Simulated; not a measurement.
# Ni2O: a trial structure relaxed, part 2 of 3

Where does Ni2O go from the start given, anti-fluorite type (Fm-3m, No. 225)?

DFT PBE, scalar-relativistic, plane waves, PAW. Earlier steps stand in the parts before.

### 4 Relaxing cell and atoms (candidate A)

input.yaml

```yaml
crystal:
  lattice:
    - [0.0, 2.5239681771, 2.5239681771]
    - [2.5239681771, 0.0, 2.5239681771]
    - [2.5239681771, 2.5239681771, 0.0]
  atoms:
    - { symbol: Ni, position: [0.25, 0.25, 0.25], spin: 1.18 }
    - { symbol: Ni, position: [0.75, 0.75, 0.75], spin: 1.18 }
    - { symbol: O, position: [0.0, 0.0, 0.0], spin: 0.43 }
basis:
  ecutwfc: 420
kpoints:
  mp_grid: { grid: [16, 16, 16] }
hamiltonian:
  xc: pbe
scf:
  occupations: { method: gaussian, width: 0.1 }
output:
  forces: true
  stress: true
  eigenvalues: true
  populations: true
magnetization:
  spin_polarized: true
relax:
  adjacent_minimum: "off"
  f_tol: 0.01
  max_steps: 80
  cell: { stress_tol: 0.05 }
```

On the command line:

```sh
dft run input.yaml --threads 1 --pin off --max-ram 2560MiB --backend cpu --events-out ev --progress --plain --runs-dir out
```

The log of the run:

```text
Warning: RAYON_NUM_THREADS=1 ignored (pool sized by the plan → 1); use --threads N
Engine: dft, aarch64-unknown-linux-gnu
Pseudopotentials: kind: paw
Pseudopotential: Ni, paw, valence charge 18, recommended cutoff 420 eV (normal), Ni.paw
Pseudopotential: O, paw, valence charge 6, recommended cutoff 420 eV (normal), O.paw
Functional definition: PBE
  parameter kappa = 0.804
  parameter beta = 0.06672455060314922
  exchange = pbe_x(kappa = kappa, mu = beta*pi^2/3)
  correlation = pbe_c(beta = beta)
Crystal: 3 atoms, lattice volume = 32.157 Å³
Basis set: ecut = 420 eV, 609 PW (Γ), exchange–correlation on 48×48×48 points (8 copies of the dense FFT grid, shifted against one another)
Bands: 27, of which v1, the nominal top of the filled ones, is band 21 counted from 1 (20 counted from 0)
Symmetry: 48 space group operations
Space group: Fm-3m (ITA 225), of the structure as read, at distance tolerance 3.2e-5 Å
Magnetic group: BNS 225.116 (UNI 1618), of the structure as read, at distance tolerance 3.2e-5 Å
k-points: 145 of 4096
Non-local potential: Ni, projectors of the file, l = 0: 3, l = 1: 2, l = 2: 3, l = 3: 1
Non-local potential: O, projectors of the file, l = 0: 2, l = 1: 2, l = 2: 1
PAW form: soft (Blöchl's): semilocal exchange-correlation on the pseudo side does not see the compensation charge
PAW one-centre angular grid: Ni, 590 points (default); XC on 64 Gauss nodes
PAW one-centre angular grid: O, 110 points (default); XC on 64 Gauss nodes
Initial density: superposition of atomic densities (chi_scale 0.1, normalization cell, long waves kept (reshape's long-wave potential 0.00 eV rms))
Starting moments: Σ|m| = 2.79 μB on 3 of 3 sites
Initial wavefunctions: pseudopotential atomic-orbital guess
Functional: x = pbe(κ = 0.804, μ = 0.2195149727645171), c = pbe(β = 0.06672455060314922)
SCF iter   1: F=—  HF=-12241.346523 eV  |F-HF|=—  |Δ(HF+E_count)|=         —  Δρ=1.21e-1 (↑1.15e-1 ↓1.21e-1)  dr2=1.46e1  dr2_m=3.57e-2  M=2.328 μB ∫|m|=2.386 μB  β_m=0.30  ethr=3.10e-3  ⟨swp⟩=4.7  Hψ=27112  notcnv=0
Mixer restart at iter 1: flushing history
preconditioner: auto → Kerker (q_TF=auto, 2.852 Å⁻¹)  [metal: Δε(μ)=0.014 eV  Ē_g=9.359 eV  σ=0.100 eV  W_gap=0.08  n_scr=14 (ndim 8)  ℏωp=33.4 eV  f_vac=0.000  D(μ)=1.08/eV (n_scr^D=8)]
spin=Collinear: Kerker preconditioning applied to the charge; magnetization (m = ρ↑ − ρ↓) channel mixes plain (no charge-response kernel on spin).
SCF iter   2: F=—  HF=-12242.067023 eV  |F-HF|=—  |Δ(HF+E_count)|=   7.21e-1  Δρ=4.99e-2 (↑4.80e-2 ↓4.99e-2)  dr2=3.41e0  dr2_m=2.00e-2  M=2.438 μB ∫|m|=2.499 μB  β_m=0.40  ethr=3.10e-3  ⟨swp⟩=3.4  Hψ=18162  notcnv=0  defer=265
SCF iter   3: F=—  HF=-12242.822951 eV  |F-HF|=—  |Δ(HF+E_count)|=   7.56e-1  Δρ=2.53e-2 (↑2.42e-2 ↓2.53e-2)  dr2=8.21e-1  dr2_m=7.73e-3  M=2.393 μB ∫|m|=2.495 μB  β_m=0.47  ethr=3.10e-3  ⟨swp⟩=2.1  Hψ=14701  notcnv=0  defer=291
SCF iter   4: F=—  HF=-12243.369021 eV  |F-HF|=—  |Δ(HF+E_count)|=   5.46e-1  Δρ=1.50e-2 (↑1.50e-2 ↓1.25e-2)  dr2=1.35e-1  dr2_m=9.62e-4  M=2.376 μB ∫|m|=2.514 μB  β_m=0.73  ethr=1.96e-3  ⟨swp⟩=2.1  Hψ=11638  notcnv=0  defer=294
SCF iter   5: F=—  HF=-12243.582291 eV  |F-HF|=—  |Δ(HF+E_count)|=         —  Δρ=4.50e-3 (↑3.56e-3 ↓4.50e-3)  dr2=1.51e-2  dr2_m=8.17e-4  M=2.373 μB ∫|m|=2.528 μB  β_m=0.73  ethr=3.21e-4  ⟨swp⟩=2.0  Hψ=15282  notcnv=0  defer=293
Mixer restart at iter 5: flushing history
SCF iter   6: F=—  HF=-12243.597505 eV  |F-HF|=—  |Δ(HF+E_count)|=   1.52e-2  Δρ=2.95e-3 (↑1.74e-3 ↓2.95e-3)  dr2=6.51e-3  dr2_m=3.94e-4  M=2.373 μB ∫|m|=2.533 μB  β_m=0.87  ethr=3.60e-5  ⟨swp⟩=2.0  Hψ=12696  notcnv=0  defer=284
SCF iter   7: F=—  HF=-12243.597848 eV  |F-HF|=—  |Δ(HF+E_count)|=   3.42e-4  Δρ=1.31e-3 (↑9.97e-4 ↓1.31e-3)  dr2=1.03e-3  dr2_m=2.31e-5  M=2.369 μB ∫|m|=2.534 μB  β_m=0.91  ethr=1.55e-5  ⟨swp⟩=2.0  Hψ=12782  notcnv=0  defer=283
SCF iter   8: F=—  HF=-12243.598482 eV  |F-HF|=—  |Δ(HF+E_count)|=   6.35e-4  Δρ=1.17e-3 (↑9.49e-4 ↓1.17e-3)  dr2=7.47e-4  dr2_m=8.49e-6  M=2.373 μB ∫|m|=2.538 μB  β_m=0.74  ethr=2.45e-6  ⟨swp⟩=2.0  Hψ=14637  notcnv=0  defer=283
SCF iter   9: F=—  HF=-12243.598246 eV  |F-HF|=—  |Δ(HF+E_count)|=   2.36e-4  Δρ=8.05e-4 (↑3.80e-4 ↓8.05e-4)  dr2=3.59e-4  dr2_m=1.72e-5  M=2.368 μB ∫|m|=2.533 μB  β_m=0.80  ethr=1.78e-6  ⟨swp⟩=2.2  Hψ=13224  notcnv=0  defer=283
SCF iter  10: F=—  HF=-12243.598202 eV  |F-HF|=—  |Δ(HF+E_count)|=   4.41e-5  Δρ=1.94e-4 (↑1.26e-4 ↓1.94e-4)  dr2=3.08e-5  dr2_m=7.30e-7  M=2.369 μB ∫|m|=2.535 μB  β_m=0.83  ethr=8.55e-7  ⟨swp⟩=2.0  Hψ=9783  notcnv=0  defer=283
SCF iter  11: F=—  HF=-12243.598241 eV  |F-HF|=—  |Δ(HF+E_count)|=   3.87e-5  Δρ=7.86e-5 (↑4.24e-5 ↓7.86e-5)  dr2=2.46e-6  dr2_m=2.89e-7  M=2.370 μB ∫|m|=2.535 μB  β_m=0.92  ethr=7.34e-8  ⟨swp⟩=2.0  Hψ=11201  notcnv=0  defer=283
SCF iter  12: F=—  HF=-12243.598241 eV  |F-HF|=—  |Δ(HF+E_count)|=   4.63e-7  Δρ=1.81e-5 (↑1.46e-5 ↓1.81e-5)  dr2=2.94e-7  dr2_m=3.24e-9  M=2.370 μB ∫|m|=2.535 μB  β_m=0.92  ethr=5.86e-9  ⟨swp⟩=1.7  Hψ=9286  notcnv=0  defer=283
SCF iter  13: F=-12243.598241 eV  HF=-12243.598241 eV  |F-HF|=6.86e-9  |Δ(HF+E_count)|=   8.05e-9  Δρ=6.13e-6 (↑3.60e-6 ↓6.13e-6)  dr2=2.50e-8  dr2_m=1.55e-9  M=2.370 μB ∫|m|=2.535 μB  ethr=2.38e-10  ⟨swp⟩=7.7  Hψ=35531  notcnv=0
SCF 1 converged in 13 iterations: F = -12243.598241 eV  dr2 = 2.50e-8
relax step   1: F+E_penalty+E_count = -12243.59824144 eV  Δ(F+E_penalty+E_count) = +0.000e0 eV  max|allowed force component| = 6.939e-18 eV/Å  Δτ_max = 0.0000 Å  P = -0.315 GPa  Ω = 32.157 Å³  (13 SCF iters, dr2 threshold 1.00e-7 eV, accepted)
Crystal: 3 atoms, lattice volume = 32.126 Å³
Initial density: handed on by an earlier stage of this run
Starting moments: Σ|m| = 2.79 μB on 3 of 3 sites; this step starts from the density that it was given
Initial wavefunctions: those handed on with the density
iter 1 solved again at ethr=4.62e-9 eV; its pass at ethr=3.10e-3 eV (dr2=1.94e-6 eV) is discarded
SCF iter   1: F=—  HF=-12243.598366 eV  |F-HF|=—  |Δ(HF+E_count)|=         —  Δρ=4.81e-5 (↑3.51e-5 ↓4.81e-5)  dr2=1.89e-6  dr2_m=1.24e-7  M=2.370 μB ∫|m|=2.535 μB  β_m=0.65  ethr=4.62e-9  ⟨swp⟩=2.0  Hψ=34954  notcnv=0
preconditioner: auto → none  [metal: Δε(μ)=0.006 eV  Ē_g=9.798 eV  σ=0.100 eV  W_gap=0.04  n_scr=0 (ndim 8)  ℏωp=33.4 eV  f_vac=0.001  D(μ)=1.62/eV (n_scr^D=14)]
SCF iter   2: F=—  HF=-12243.598367 eV  |F-HF|=—  |Δ(HF+E_count)|=   1.50e-6  Δρ=3.73e-5 (↑3.68e-5 ↓3.73e-5)  dr2=1.17e-6  dr2_m=1.13e-8  M=2.370 μB ∫|m|=2.535 μB  β_m=0.37  ethr=4.50e-9  ⟨swp⟩=2.0  Hψ=11458  notcnv=0
SCF iter   3: F=—  HF=-12243.598367 eV  |F-HF|=—  |Δ(HF+E_count)|=   3.08e-7  Δρ=1.21e-5 (↑1.21e-5 ↓1.21e-5)  dr2=9.52e-8  dr2_m=8.88e-9  M=2.370 μB ∫|m|=2.535 μB  β_m=0.60  ethr=2.79e-9  ⟨swp⟩=2.0  Hψ=10391  notcnv=0
SCF iter   4: F=—  HF=-12243.598369 eV  |F-HF|=—  |Δ(HF+E_count)|=   1.47e-6  Δρ=1.34e-5 (↑7.13e-6 ↓1.34e-5)  dr2=3.65e-8  dr2_m=2.58e-8  M=2.369 μB ∫|m|=2.535 μB  β_m=0.80  ethr=2.27e-10  ⟨swp⟩=2.2  Hψ=12569  notcnv=0
SCF iter   5: F=-12243.598369 eV  HF=-12243.598369 eV  |F-HF|=7.28e-8  |Δ(HF+E_count)|=   6.52e-7  Δρ=9.54e-6 (↑7.67e-6 ↓9.54e-6)  dr2=8.00e-8  dr2_m=4.30e-9  M=2.369 μB ∫|m|=2.535 μB  ethr=8.68e-11  ⟨swp⟩=2.0  Hψ=28866  notcnv=0
SCF 2 converged in 5 iterations: F = -12243.598369 eV  dr2 = 8.00e-8
relax step   2: F+E_penalty+E_count = -12243.59836942 eV  Δ(F+E_penalty+E_count) = -1.280e-4 eV  max|allowed force component| = 6.322e-17 eV/Å  Δτ_max = 0.0000 Å  P = -0.170 GPa  Ω = 32.126 Å³  energy of the carried Pulay correction = +8.118e-5 eV  (5 SCF iters, dr2 threshold 2.48e-7 eV, accepted)
Crystal: 3 atoms, lattice volume = 32.090 Å³
iter 1 solved again at ethr=7.60e-9 eV; its pass at ethr=3.10e-3 eV (dr2=3.19e-6 eV) is discarded
SCF iter   1: F=—  HF=-12243.598479 eV  |F-HF|=—  |Δ(HF+E_count)|=         —  Δρ=5.95e-5 (↑4.26e-5 ↓5.95e-5)  dr2=3.11e-6  dr2_m=1.36e-7  M=2.369 μB ∫|m|=2.535 μB  β_m=0.65  ethr=7.60e-9  ⟨swp⟩=2.0  Hψ=34947  notcnv=0
preconditioner: auto → none  [metal: Δε(μ)=0.005 eV  Ē_g=9.806 eV  σ=0.100 eV  W_gap=0.03  n_scr=0 (ndim 8)  ℏωp=33.4 eV  f_vac=0.001  D(μ)=1.61/eV (n_scr^D=14)]
SCF iter   2: F=—  HF=-12243.598480 eV  |F-HF|=—  |Δ(HF+E_count)|=   1.74e-6  Δρ=4.77e-5 (↑4.66e-5 ↓4.77e-5)  dr2=1.85e-6  dr2_m=1.97e-8  M=2.369 μB ∫|m|=2.534 μB  β_m=0.37  ethr=7.41e-9  ⟨swp⟩=2.0  Hψ=11383  notcnv=0
SCF iter   3: F=—  HF=-12243.598481 eV  |F-HF|=—  |Δ(HF+E_count)|=   3.13e-7  Δρ=1.54e-5 (↑1.54e-5 ↓1.41e-5)  dr2=1.15e-7  dr2_m=1.16e-8  M=2.369 μB ∫|m|=2.534 μB  β_m=0.58  ethr=4.42e-9  ⟨swp⟩=2.0  Hψ=10392  notcnv=0
SCF iter   4: F=—  HF=-12243.598483 eV  |F-HF|=—  |Δ(HF+E_count)|=   1.97e-6  Δρ=2.67e-5 (↑6.28e-6 ↓2.67e-5)  dr2=2.03e-7  dr2_m=4.84e-8  M=2.369 μB ∫|m|=2.534 μB  β_m=0.58  ethr=2.74e-10  ⟨swp⟩=2.0  Hψ=11574  notcnv=0
SCF iter   5: F=—  HF=-12243.598483 eV  |F-HF|=—  |Δ(HF+E_count)|=   3.83e-7  Δρ=1.29e-5 (↑1.05e-5 ↓1.29e-5)  dr2=2.00e-8  dr2_m=3.62e-8  M=2.369 μB ∫|m|=2.534 μB  β_m=0.79  ethr=2.74e-10  ⟨swp⟩=2.0  Hψ=12395  notcnv=0
SCF iter   6: F=—  HF=-12243.598483 eV  |F-HF|=—  |Δ(HF+E_count)|=   4.72e-7  Δρ=7.86e-6 (↑4.07e-6 ↓7.86e-6)  dr2=3.33e-8  dr2_m=2.37e-9  M=2.368 μB ∫|m|=2.534 μB  β_m=0.81  ethr=4.76e-11  ⟨swp⟩=3.0  Hψ=15962  notcnv=0
SCF iter   7: F=-12243.598484 eV  HF=-12243.598484 eV  |F-HF|=2.37e-8  |Δ(HF+E_count)|=   1.43e-7  Δρ=9.35e-6 (↑3.00e-6 ↓9.35e-6)  dr2=2.99e-8  dr2_m=3.84e-9  M=2.368 μB ∫|m|=2.534 μB  ethr=4.76e-11  ⟨swp⟩=2.1  Hψ=27200  notcnv=0
SCF 3 converged in 7 iterations: F = -12243.598484 eV  dr2 = 2.99e-8
relax step   3: F+E_penalty+E_count = -12243.59848352 eV  Δ(F+E_penalty+E_count) = -1.141e-4 eV  max|allowed force component| = 4.240e-17 eV/Å  Δτ_max = 0.0000 Å  P = -0.002 GPa  Ω = 32.090 Å³  energy of the carried Pulay correction = +1.760e-4 eV  (7 SCF iters, dr2 threshold 7.20e-8 eV, accepted)
Initial wavefunctions: pseudopotential atomic-orbital guess (no wavefunctions were taken with the density)
iter 1 solved again at ethr=4.36e-9 eV; its pass at ethr=3.10e-3 eV (dr2=1.83e-6 eV) is discarded
SCF iter   1: F=—  HF=-12243.598311 eV  |F-HF|=—  |Δ(HF+E_count)|=         —  Δρ=1.28e-5 (↑9.33e-6 ↓1.28e-5)  dr2=7.68e-8  dr2_m=3.54e-9  M=2.368 μB ∫|m|=2.534 μB  β_m=0.65  ethr=4.36e-9  ⟨swp⟩=4.0  Hψ=54850  notcnv=0
preconditioner: auto → none  [metal: Δε(μ)=0.004 eV  Ē_g=9.808 eV  σ=0.100 eV  W_gap=0.02  n_scr=0 (ndim 8)  ℏωp=33.4 eV  f_vac=0.001  D(μ)=1.61/eV (n_scr^D=14)]
SCF iter   2: F=—  HF=-12243.598311 eV  |F-HF|=—  |Δ(HF+E_count)|=   6.17e-8  Δρ=7.74e-6 (↑7.67e-6 ↓7.74e-6)  dr2=5.74e-8  dr2_m=5.32e-10  M=2.368 μB ∫|m|=2.534 μB  β_m=0.40  ethr=1.83e-10  ⟨swp⟩=2.0  Hψ=11392  notcnv=0
SCF iter   3: F=—  HF=-12243.598311 eV  |F-HF|=—  |Δ(HF+E_count)|=   1.60e-8  Δρ=3.03e-6 (↑2.34e-6 ↓3.03e-6)  dr2=3.26e-9  dr2_m=3.95e-10  M=2.368 μB ∫|m|=2.534 μB  β_m=0.59  ethr=1.37e-10  ⟨swp⟩=2.0  Hψ=10487  notcnv=0
SCF iter   4: F=—  HF=-12243.598311 eV  |F-HF|=—  |Δ(HF+E_count)|=   1.12e-8  Δρ=1.73e-6 (↑1.46e-6 ↓1.73e-6)  dr2=1.70e-9  dr2_m=4.69e-11  M=2.368 μB ∫|m|=2.534 μB  β_m=0.46  ethr=7.77e-12  ⟨swp⟩=2.0  Hψ=11633  notcnv=0
SCF iter   5: F=—  HF=-12243.598311 eV  |F-HF|=—  |Δ(HF+E_count)|=  5.48e-10  Δρ=5.46e-7 (↑3.49e-7 ↓5.46e-7)  dr2=1.34e-10  dr2_m=2.63e-11  M=2.368 μB ∫|m|=2.534 μB  β_m=0.69  ethr=4.06e-12  ⟨swp⟩=2.0  Hψ=10438  notcnv=0
SCF iter   6: F=—  HF=-12243.598311 eV  |F-HF|=—  |Δ(HF+E_count)|=  5.93e-10  Δρ=2.18e-7 (↑1.27e-7 ↓2.18e-7)  dr2=6.03e-12  dr2_m=7.37e-12  M=2.368 μB ∫|m|=2.534 μB  β_m=0.85  ethr=1.00e-12  ⟨swp⟩=2.0  Hψ=10259  notcnv=0
SCF iter   7: F=—  HF=-12243.598311 eV  |F-HF|=—  |Δ(HF+E_count)|=  4.18e-11  Δρ=1.90e-7 (↑3.20e-8 ↓1.90e-7)  dr2=7.71e-12  dr2_m=2.79e-12  M=2.368 μB ∫|m|=2.534 μB  β_m=0.92  ethr=1.00e-12  ⟨swp⟩=1.0  Hψ=7830  notcnv=0
SCF iter   8: F=-12243.598311 eV  HF=-12243.598311 eV  |F-HF|=3.64e-12  |Δ(HF+E_count)|=  2.55e-11  Δρ=9.58e-8 (↑1.91e-8 ↓9.58e-8)  dr2=2.62e-12  dr2_m=5.10e-13  M=2.368 μB ∫|m|=2.534 μB  ethr=1.00e-12  ⟨swp⟩=4.0  Hψ=33289  notcnv=0
SCF 4 converged in 8 iterations: F = -12243.598311 eV  dr2 = 2.62e-12
relax step   4: F+E_penalty+E_count = -12243.59831118 eV  Δ(F+E_penalty+E_count) = +1.723e-4 eV  max|allowed force component| = 4.626e-17 eV/Å  Δτ_max = 0.0000 Å  P = -0.007 GPa  Ω = 32.090 Å³  stress off target by 6.67e-3 GPa  SCF on the basis re-selected at this cell (its energy is not comparable with the rows above)  (8 SCF iters)
basis re-selected at this cell: Δ(F+E_penalty+E_count) = +1.723e-4 eV, ΔP = -0.005 GPa vs the last step (what re-selecting the basis moved, of the pressure what is left beyond the Pulay correction that the steps carried, after the strain that the cell walked since its last selection, with what the two solves' SCF thresholds leave and, on support functions, any second-order correction that the steps lacked; it is no measure of the basis error at this ecutwfc). This SCF's stress stands 6.67e-3 GPa from its target on what of the cell is left free (relax.cell.stress_tol is 5.00e-2 GPa) and its largest allowed force component is 4.63e-17 eV/Å (relax.f_tol is 1.00e-2 eV/Å): within both
SCF converged after 8 iterations
Magnetization: 2.3684 μB (22.1842 up, 19.8158 down)
Absolute magnetization: 2.5353 μB (∫|ρ↑−ρ↓|, with the PAW one-centre terms)
Spin contamination: 0.0166 ħ² per cell (⟨S²⟩ above its minimum at these occupations)
Per-site moments (μB) at R_I (Å): [(1.0378991719917174, 0.9010230466048723), (1.0378991719917177, 0.9010230466048721), (0.35565984630977987, 0.9010230466048721)]
Free energy (F): -12243.598311 eV
Harris-Foulkes:  -12243.598311 eV  (|F-HF|=3.64e-12)
Internal energy: -12243.590258 eV  (E = F + TS)
E sigma→0 (E₀):  -12243.594285 eV
Entropy (-TS):   -0.008053 eV (-2.684 meV/atom)
Fermi energy:    14.414366 eV
--- Per-component energies (eV) ---
  E_band       = -674.785682
  E_kinetic    = 736.679084
  E_local      = -8012.004763  (includes V_loc(G=0)·N_el)
  E_nonlocal   = 1341.983505
  E_hartree    = 3340.281995
  E_xc         = -238.651666
  E_vxc        = -306.578950  (∫ρ·V_xc dr)
  E_paw        = -3433.517410  (= ΣΔE_a)
  E_vpaw       = -1115.431707  (= ΣTr[D̂ρ^β])
  E_aug_tail   = 0.003340  (compensation charges beyond the density's cutoff)
  E_ewald      = -5978.364344
  E_smearing   = -0.008053  (= −TS)
  E_closure    = -0.000000  (closes the sum)
  Σ components = -12243.598311   (vs F -12243.598311, Δ=0.00e0)
--- Forces (eV/Å), atoms counted from 1 ---
  atom   1  Ni     0.00000000    -0.00000000    -0.00000000
  atom   2  Ni    -0.00000000     0.00000000     0.00000000
  atom   3  O     -0.00000000     0.00000000     0.00000000
  max |Σ_I F_I| component: 6.94e-18 eV/Å
--- Stress (GPa, compression-positive) ---
       -0.006675      -0.000000       0.000000
       -0.000000      -0.006675       0.000000
        0.000000       0.000000      -0.006675
  P = ⅓ Tr σ = -0.0067 GPa (-0.067 kbar)
--- Band table (eV; the first three rows and the last of 290) ---
  k-point 0 ↑: bands = ["-89.2543", "-89.2260", "-49.6976", "-49.6976", "-49.6976", "-49.6164", "-49.6164", "-49.6164", "-5.9652", "7.8609", "7.8609", "7.8609", "10.7466", "10.7466", "10.7920", "13.2576", "13.2576", "13.2576", "13.7118", "13.7118", "13.8310", "13.8310", "13.8310", "22.3683", "22.3683", "22.3683", "28.9594"]
  k-point 1 ↑: bands = ["-89.2540", "-89.2263", "-49.6969", "-49.6968", "-49.6968", "-49.6173", "-49.6172", "-49.6172", "-5.9521", "7.7633", "7.8717", "7.8717", "10.7671", "10.7671", "10.9662", "13.1689", "13.2244", "13.2244", "13.6681", "13.6681", "13.8427", "13.8427", "13.8629", "22.0875", "22.4441", "22.4441", "28.7264"]
  k-point 2 ↑: bands = ["-89.2532", "-89.2271", "-49.6949", "-49.6946", "-49.6946", "-49.6199", "-49.6196", "-49.6196", "-5.9147", "7.5343", "7.9028", "7.9028", "10.8286", "10.8286", "11.4164", "12.9630", "13.1334", "13.1334", "13.5408", "13.5408", "13.8750", "13.8750", "13.9075", "21.3912", "22.6516", "22.6516", "28.2663"]
  k-point 144 ↓: bands = ["-87.9641", "-87.9641", "-48.4750", "-48.4741", "-48.4161", "-48.4161", "-48.3592", "-48.3590", "-4.9169", "7.7672", "7.7672", "8.7467", "11.6427", "12.4460", "12.4460", "13.3979", "13.4375", "13.4375", "13.9404", "14.0086", "14.7546", "14.7546", "19.0938", "19.9025", "20.3381", "20.3381", "27.9767"]
--- Relaxed structure (3 steps of the walk, 3 accepted, 1 SCFs on fresh bases) ---
  F+E_penalty+E_count = -12243.59831118 eV   max|allowed force component| = 4.626e-17 eV/Å   (the final SCF, on the basis selected at the relaxed cell)
  cell:  # Å, volume = 32.0903 Å³
    - [5.374025190944567e-35, 2.5222104169860837, 2.5222104169860837]
    - [2.5222104169860837, -1.24398731271865e-34, 2.5222104169860837]
    - [2.5222104169860837, 2.5222104169860837, -1.5345827489697264e-34]
  atoms:
    - { symbol: Ni, position: [0.25, 0.25, 0.25] }
    - { symbol: Ni, position: [0.7499999999999999, 0.7499999999999999, 0.7499999999999999] }
    - { symbol: O, position: [-1.463849421177345e-35, 1.675809518361395e-35, 1.636067000139386e-35] }
--- Löwdin populations: 3 sites ---
  site symbol       q [e]    m [muB]
     0     Ni     17.3970     1.0038
     1     Ni     17.3970     1.0038
     2      O      6.8653     0.4156
  spilling = 0.008112 (of n_electrons = 42.000000)
```

Wall time 64 s (1 thread of Arm Neoverse V2, shared host); peak memory 0.48 GiB.

Relaxation path:

| step | energy from step 1 (eV/cell) | largest force component (eV/Å) | pressure (GPa) | volume (Å³) |
| --- | --- | --- | --- | --- |
| 1 | 0.0000 | 0.0000 | -0.31 | 32.16 |
| 2 | -0.0001 | 0.0000 | -0.17 | 32.13 |
| 3 | -0.0002 | 0.0000 | 0.00 | 32.09 |
| 4 | -0.0001 | 0.0000 | -0.01 | 32.09 |

Step 1 is the start. Step 4 repeats the geometry before it on a plane-wave basis chosen anew for that cell, so its energy need not be comparable with the rows above.

Lengths and angles in the start's conventional setting:

|  | before | after | change |
| --- | --- | --- | --- |
| a (Å) | 5.048 | 5.044 | -0.1 % |
| b (Å) | 5.048 | 5.044 | -0.1 % |
| c (Å) | 5.048 | 5.044 | -0.1 % |
| volume (Å³/atom) | 10.72 | 10.70 | -0.2 % |
| shortest distance (Å) | 2.186 | 2.184 | -0.1 % |
| space group (0.01 Å) | Fm-3m | Fm-3m | same |

Forces and stress were held to the start's 48 operations: a distortion of lower symmetry was not tested.

Site by site:

```csv
atom,moment in the atom's sphere (μB),Löwdin electrons
Ni1,1.04,17.40
Ni2,1.04,17.40
O3,0.36,6.87
```

The Löwdin counts miss 0.34 of the 42 electrons, which the atomic orbitals do not span, so they are no charges.

(Part 2 of 3 ends here.)
